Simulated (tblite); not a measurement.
**ZrSiNH4Cl3 ((Cl)3Zr-NH-SiH3), step by step**



Program for the calculation: tblite 0.8.0.

6 further runs of the same task are left out: 6 set aside as unsound or not needed.

### Step 1. Starting point

The species is ZrSiNH4Cl3 (10 atoms), meant as a singlet with charge 0. Geometry: a GFN2-xTB relaxation, a rough one for these elements and not checked as a minimum.

Bond lengths: Zr1–Cl2 2.272 Å, Zr1–Cl3 2.277 Å, Zr1–Cl4 2.272 Å, Zr1–N5 1.993 Å, N5–Si6 1.725 Å, N5–H7 1.022 Å, Si6–H8 1.475 Å, Si6–H9 1.514 Å, Si6–H10 1.475 Å. Some angles: Cl2–Zr1–Cl3 103.8°, Cl2–Zr1–Cl4 106.7°, Cl2–Zr1–N5 114.0°, Cl3–Zr1–Cl4 104.6°, Cl3–Zr1–N5 113.2°, Cl4–Zr1–N5 113.7°, Zr1–N5–Si6 112.9°, Zr1–N5–H7 129.7°, Si6–N5–H7 117.3°, N5–Si6–H8 112.3°.

### Step 2. The response to a field at GFN2-xTB (run 1)

run.py

```python
import json
import numpy as np
from tblite.interface import Calculator
from tblite.library import ffi

symbols = ["Zr", "Cl", "Cl", "Cl", "N", "Si", "H", "H", "H", "H"]
numbers = np.array([40, 17, 17, 17, 7, 14, 1, 1, 1, 1])
positions = np.array([  # bohr
    [1.902841, 1.313473, 1.544964],
    [5.373228, -0.709063, 0.026815],
    [3.331096, 5.274339, 2.430736],
    [1.052842, -0.410826, 5.383395],
    [-1.035816, 1.289984, -0.810863],
    [-1.993756, -1.719953, -1.617039],
    [-2.013976, 2.767523, -1.580397],
    [-1.766988, -2.205594, -4.352096],
    [-0.207190, -3.375372, -0.114291],
    [-4.642301, -2.224491, -0.911207],
])

def dipole(field):
    tb = Calculator("GFN2-xTB", numbers, positions, charge=0, uhf=0)
    tb.set("verbosity", 0)
    tb.set("accuracy", 0.1)
    tb.add("electric-field", ffi.new("double[3]", list(field)))
    return tb.singlepoint()

F = 0.0001  # field step, atomic units
res = dipole([0.0, 0.0, 0.0])
alpha = np.array([(dipole(F * v).get('dipole') - dipole(-F * v).get('dipole')) / (2 * F) for v in np.eye(3)])
print(f"E = {res.get('energy'):.8f} Eh")
print("polarizability tensor (bohr^3)")
for row in alpha:
    print("".join(f"{v:12.4f}" for v in row))
w = np.linalg.eigvalsh((alpha + alpha.T) / 2)
print("principal values", np.round(w, 3), " isotropic %.3f" % w.mean())
out = {k: np.asarray(res.get(k)).tolist() for k in ("energy", "gradient", "charges", "dipole", "orbital-energies", "orbital-occupations")}
out.update(symbols=symbols, positions=(positions * 0.529177210903).tolist(), alpha=alpha.tolist())
json.dump(out, open("results.json", "w"))
```

Launch:

```console
$ python run.py
```

The program printed:

```text
E = -22.21480088 Eh
polarizability tensor (bohr^3)
    154.4158     10.0500     -1.4090
     10.0515    163.1737      7.8959
     -1.4087      7.8934    154.6849
principal values [144.431 155.953 171.891]  isotropic 157.425
```

Wall time 0.16 s (1 thread of Intel Xeon 6975P-C (Granite Rapids), shared host).

### Step 3. The polarisability at GFN2-xTB (run 2)

Edit run.py of step 2 so:

```diff
@@ -27,6 +27,6 @@
 
-F = 0.0001  # field step, atomic units
-res = dipole([0.0, 0.0, 0.0])
+F = 0.0005  # field step, atomic units
+wfn = dipole([0.0, 0.0, 0.0])
 alpha = np.array([(dipole(F * v).get('dipole') - dipole(-F * v).get('dipole')) / (2 * F) for v in np.eye(3)])
-print(f"E = {res.get('energy'):.8f} Eh")
+print(f"E = {wfn.get('energy'):.8f} Eh")
 print("polarizability tensor (bohr^3)")
@@ -36,3 +36,3 @@
 print("principal values", np.round(w, 3), " isotropic %.3f" % w.mean())
-out = {k: np.asarray(res.get(k)).tolist() for k in ("energy", "gradient", "charges", "dipole", "orbital-energies", "orbital-occupations")}
+out = {k: np.asarray(wfn.get(k)).tolist() for k in ("energy", "gradient", "charges", "dipole", "orbital-energies", "orbital-occupations")}
 out.update(symbols=symbols, positions=(positions * 0.529177210903).tolist(), alpha=alpha.tolist())
```

Launch:

```console
$ python run.py
```

The program printed:

```text
E = -22.21480088 Eh
polarizability tensor (bohr^3)
    154.4081     10.0542     -1.4129
     10.0517    163.1740      7.8962
     -1.4079      7.8937    154.6845
principal values [144.425 155.951 171.891]  isotropic 157.422
```

It took 0.16 s on 1 thread of Intel Xeon 6975P-C (Granite Rapids), shared host.

### Step 4. The polarisability at GFN2-xTB (run 3)

script.py

```python
import json
import numpy as np
from tblite.interface import Calculator
from tblite.library import ffi

symbols = ["Zr", "Cl", "Cl", "Cl", "N", "Si", "H", "H", "H", "H"]
numbers = np.array([40, 17, 17, 17, 7, 14, 1, 1, 1, 1])
positions = np.array([  # bohr
    [1.902841, 1.313473, 1.544964],
    [5.373228, -0.709063, 0.026815],
    [3.331096, 5.274339, 2.430736],
    [1.052842, -0.410826, 5.383395],
    [-1.035816, 1.289984, -0.810863],
    [-1.993756, -1.719953, -1.617039],
    [-2.013976, 2.767523, -1.580397],
    [-1.766988, -2.205594, -4.352096],
    [-0.207190, -3.375372, -0.114291],
    [-4.642301, -2.224491, -0.911207],
])

def dipole(field):
    xtb = Calculator("GFN2-xTB", numbers, positions, charge=0, uhf=0)
    xtb.set("verbosity", 0)
    xtb.set("accuracy", 0.1)
    xtb.add("electric-field", ffi.new("double[3]", list(field)))
    return xtb.singlepoint()

F = 0.002  # field step, atomic units
res = dipole([0.0, 0.0, 0.0])
alpha = np.array([(dipole(F * v).get('dipole') - dipole(-F * v).get('dipole')) / (2 * F) for v in np.eye(3)])
print(f"E = {res.get('energy'):.8f} Eh")
print("polarizability tensor (bohr^3)")
for row in alpha:
    print("".join(f"{v:12.4f}" for v in row))
w = np.linalg.eigvalsh((alpha + alpha.T) / 2)
print("principal values", np.round(w, 3), " isotropic %.3f" % w.mean())
out = {k: np.asarray(res.get(k)).tolist() for k in ("energy", "gradient", "charges", "dipole", "orbital-energies", "orbital-occupations")}
out.update(symbols=symbols, positions=(positions * 0.529177210903).tolist(), alpha=alpha.tolist())
json.dump(out, open("results.json", "w"))
```

Launch:

```console
$ python script.py
```

The program printed:

```text
E = -22.21480088 Eh
polarizability tensor (bohr^3)
    154.4177     10.0533     -1.3998
     10.0537    163.1590      7.8980
     -1.4021      7.8950    154.6817
principal values [144.429 155.944 171.886]  isotropic 157.419
```

It took 0.16 s on 1 thread of Intel Xeon 6975P-C (Granite Rapids), shared host.

### Step 5. Summary of results

```
                                   quantity         value
              run 1, GFN2-xTB: total energy  -22.21480 Eh
             run 1, GFN2-xTB: dipole moment        4.13 D
               run 1, GFN2-xTB: HOMO energy     -11.09 eV
               run 1, GFN2-xTB: LUMO energy      -8.60 eV
             run 1, GFN2-xTB: HOMO–LUMO gap       2.49 eV
  run 1, GFN2-xTB: largest force on an atom    0.024 eV/Å
run 1, GFN2-xTB: mean static polarisability   157.4 bohr³
```

What this shows: Mulliken charges (run 3, GFN2-xTB) run from -0.54 on N5 to +1.15 on Zr1.
